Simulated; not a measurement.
# C2H2F2Si: geometry optimisation

The task: find the minimum of C2H2F2Si nearest to the start.

Method: RKS PBE0-D4/def2-SVPD; program: unnamed code.

## 1. Starting geometry

SMILES `F[Si]1(F)C=C1`, 7 atoms, charge 0, spin multiplicity 1.

Atoms are counted from 1 here; the program's logs count them from 0.

Bond lengths: F1–Si2 1.636 Å, Si2–F3 1.636 Å, Si2–C4 1.785 Å, Si2–C5 1.785 Å, C4–C5 1.378 Å, C4–H6 1.101 Å, C5–H7 1.101 Å. Angles: F1–Si2–F3 103.5°, F1–Si2–C4 124.9°, F1–Si2–C5 124.9°, F3–Si2–C4 124.8°, F3–Si2–C5 124.8°, C4–Si2–C5 45.4°, Si2–C4–C5 67.3°, Si2–C4–H6 159.7°, C5–C4–H6 133.0°, Si2–C5–C4 67.3°, Si2–C5–H7 159.7°, C4–C5–H7 133.0°.

As a file:

```xyz
7
C2H2F2Si
F     0.7006   -1.3239    1.7365
Si    0.0979   -0.8327    0.2966
F    -0.3007   -2.2336   -0.4493
C    -0.6989    0.7380    0.0065
C     0.5622    0.6719   -0.5441
H    -1.4681    1.5252    0.0292
H     1.1681    1.3872   -1.1212
```

## 2. Relaxation

input.yaml reads:

```yaml
crystal:
  periodic: [false, false, false]
  atoms:
    - { symbol: F, position_ang: [0.700556, -1.323928, 1.736492] }
    - { symbol: Si, position_ang: [0.097934, -0.832733, 0.296619] }
    - { symbol: F, position_ang: [-0.300734, -2.233583, -0.449271] }
    - { symbol: C, position_ang: [-0.698863, 0.737959, 0.006548] }
    - { symbol: C, position_ang: [0.562248, 0.671883, -0.544082] }
    - { symbol: H, position_ang: [-1.468084, 1.525169, 0.029219] }
    - { symbol: H, position_ang: [1.168142, 1.387233, -1.121225] }
basis:
  gaussian: { orbitals: def2-SVPD }
hamiltonian:
  xc: pbe0
  dispersion: d4
output:
  forces: true
relax:
  f_tol: 0.003
  max_steps: 120
```

Started as:

```sh
> dft run input.yaml --threads 1 --pin off --max-ram 2560MiB --backend cpu --events-out ev --progress --plain --runs-dir out
```

Log:

```text
Warning: RAYON_NUM_THREADS=1 ignored (pool sized by the plan → 1); use --threads N
The last accepted step is kept in <dir> (removed where the run ends without a failure and the disk answers)
Engine: dft, aarch64-unknown-linux-gnu
Functional definition: PBE0
  parameter a = 0.25
  parameter kappa = 0.804
  parameter beta = 0.06672455060314922
  exchange = (1 - a)*pbe_x(kappa = kappa, mu = beta*pi^2/3) + a*exact_x
  correlation = pbe_c(beta = beta)
1081 factors; their error is unknown
mean field evaluation 1: about -15394.2900 eV, gradient 5.4e1 eV
mean field evaluation 2: about -15390.8011 eV, gradient 6.9e1 eV
mean field evaluation 4: about -15400.1521 eV, gradient 2.0e0 eV
mean field evaluation 8: about -15400.2583 eV, gradient 2.7e-2 eV
mean field -15400.25834389 eV, -565.9490554679 hartree, gradient 3.3e-5 eV, S^2 0.000000; 0 other end points of the search recorded, 0 dependent functions left out
the calculation of the forces begins
reference -15400.25837668 eV, -565.9490566728 hartree; 23, 23 occupied and 103, 103 virtual orbitals, 1081 factors
relax step   1: F+E_penalty+E_count = -15400.37799614 eV  Δ(F+E_penalty+E_count) = +0.000e0 eV  max|allowed force component| = 5.973e-1 eV/Å  Δτ_max = 0.0000 Å  (27 SCF iters, accepted)
these checks for a lower state are left out or cut short: starts, cluster_reference, orbital_swaps, neighbouring_geometries, increment
1081 factors; their error is unknown
mean field evaluation 16: about -15400.1772 eV, gradient 1.5e0 eV
mean field -15400.27670969 eV, -565.9497303985 hartree, gradient 8.9e-6 eV, S^2 0.000000; 0 other end points of the search recorded, 0 dependent functions left out
the calculation of the forces begins
reference -15400.27674249 eV, -565.9497316041 hartree; 23, 23 occupied and 103, 103 virtual orbitals, 1081 factors
relax step   2: F+E_penalty+E_count = -15400.39660784 eV  Δ(F+E_penalty+E_count) = -1.861e-2 eV  max|allowed force component| = 3.441e-1 eV/Å  Δτ_max = 0.0115 Å  (32 SCF iters, accepted)
these checks for a lower state are left out or cut short: starts, cluster_reference, orbital_swaps, neighbouring_geometries, increment
1081 factors; their error is unknown
mean field -15400.28261028 eV, -565.9499472414 hartree, gradient 8.2e-6 eV, S^2 0.000000; 0 other end points of the search recorded, 0 dependent functions left out
the calculation of the forces begins
reference -15400.28264310 eV, -565.9499484474 hartree; 23, 23 occupied and 103, 103 virtual orbitals, 1081 factors
relax step   3: F+E_penalty+E_count = -15400.40276670 eV  Δ(F+E_penalty+E_count) = -6.159e-3 eV  max|allowed force component| = 1.593e-2 eV/Å  Δτ_max = 0.0138 Å  (32 SCF iters, accepted)
these checks for a lower state are left out or cut short: starts, cluster_reference, orbital_swaps, neighbouring_geometries, increment
1081 factors; their error is unknown
mean field evaluation 32: about -15400.2826 eV, gradient 1.9e-1 eV
mean field -15400.28263648 eV, -565.9499482042 hartree, gradient 8.2e-6 eV, S^2 0.000000; 0 other end points of the search recorded, 0 dependent functions left out
the calculation of the forces begins
reference -15400.28266931 eV, -565.9499494105 hartree; 23, 23 occupied and 103, 103 virtual orbitals, 1081 factors
relax step   4: F+E_penalty+E_count = -15400.40278583 eV  Δ(F+E_penalty+E_count) = -1.913e-5 eV  max|allowed force component| = 2.193e-2 eV/Å  Δτ_max = 0.0015 Å  (33 SCF iters, accepted)
these checks for a lower state are left out or cut short: starts, cluster_reference, orbital_swaps, neighbouring_geometries, increment
1081 factors; their error is unknown
mean field -15400.28265078 eV, -565.9499487298 hartree, gradient 7.7e-5 eV, S^2 0.000000; 0 other end points of the search recorded, 0 dependent functions left out
the calculation of the forces begins
reference -15400.28268361 eV, -565.9499499360 hartree; 23, 23 occupied and 103, 103 virtual orbitals, 1081 factors
relax step   5: F+E_penalty+E_count = -15400.40279654 eV  Δ(F+E_penalty+E_count) = -1.071e-5 eV  max|allowed force component| = 2.820e-3 eV/Å  Δτ_max = 0.0007 Å  (21 SCF iters, accepted)
1081 factors; their error is unknown
mean field -15400.28265078 eV, -565.9499487298 hartree, gradient 7.7e-5 eV, S^2 0.000000; 1 other end points of the search recorded, 0 dependent functions left out
the calculation of the forces begins
reference -15400.28268361 eV, -565.9499499360 hartree; 23, 23 occupied and 103, 103 virtual orbitals, 1081 factors
Total energy: -15400.40282936 eV, -565.9543652110 hartree
Atom 0 at     0.691638    -1.315823     1.714868 Å, force    -0.000678     0.001391    -0.001653 eV/Å
Atom 1 at     0.096969    -0.826108     0.293529 Å, force     0.000255    -0.002820     0.000907 eV/Å
Atom 2 at    -0.294862    -2.213583    -0.437941 Å, force     0.000314     0.002199     0.000399 eV/Å
Atom 3 at    -0.693260     0.730965     0.006256 Å, force    -0.000291    -0.001524     0.000736 eV/Å
Atom 4 at     0.557748     0.665509    -0.539674 Å, force     0.000624    -0.001498     0.000413 eV/Å
Atom 5 at    -1.454702     1.513857     0.028628 Å, force     0.000036     0.001142    -0.000424 eV/Å
Atom 6 at     1.157668     1.377183    -1.111365 Å, force    -0.000260     0.001110    -0.000378 eV/Å
Dipole moment:    -0.052634     0.487107    -0.179012 e Å
```

It took 30 s on 1 thread of Arm Neoverse V1, shared host; peak memory 0.25 GiB.

Energy and force along the way:

```
step  energy from step 1 (eV)  largest force component (eV/Å)
   1                   0.0000                          0.5973
   2                  -0.0186                          0.3441
   3                  -0.0248                          0.0159
   4                  -0.0248                          0.0219
   5                  -0.0248                          0.0028
```

Bonds that changed most:

```
  bond  before (Å)  after (Å)  change (Å)
Si2–F3       1.636      1.617      -0.020
F1–Si2       1.636      1.617      -0.020
Si2–C5       1.785      1.770      -0.015
Si2–C4       1.785      1.770      -0.015
 C4–C5       1.378      1.367      -0.011
 C5–H7       1.101      1.092      -0.009
 C4–H6       1.101      1.092      -0.009
```

## 3. What came out

| quantity | value |
| --- | --- |
| energy gained | 0.0248 eV |
| root mean square move | 0.017 Å |
| dipole moment | 2.51 D |

**Reading.** Bond lengths: F1–Si2 1.617 Å, Si2–F3 1.617 Å, Si2–C4 1.770 Å, Si2–C5 1.770 Å, C4–C5 1.367 Å, C4–H6 1.092 Å, C5–H7 1.092 Å. Angles: F1–Si2–F3 103.1°, F1–Si2–C4 125.0°, F1–Si2–C5 125.0°, F3–Si2–C4 125.0°, F3–Si2–C5 125.0°, C4–Si2–C5 45.4°, Si2–C4–C5 67.3°, Si2–C4–H6 159.8°, C5–C4–H6 132.9°, Si2–C5–C4 67.3°, Si2–C5–H7 159.8°, C4–C5–H7 132.9°. No frequencies were computed here.
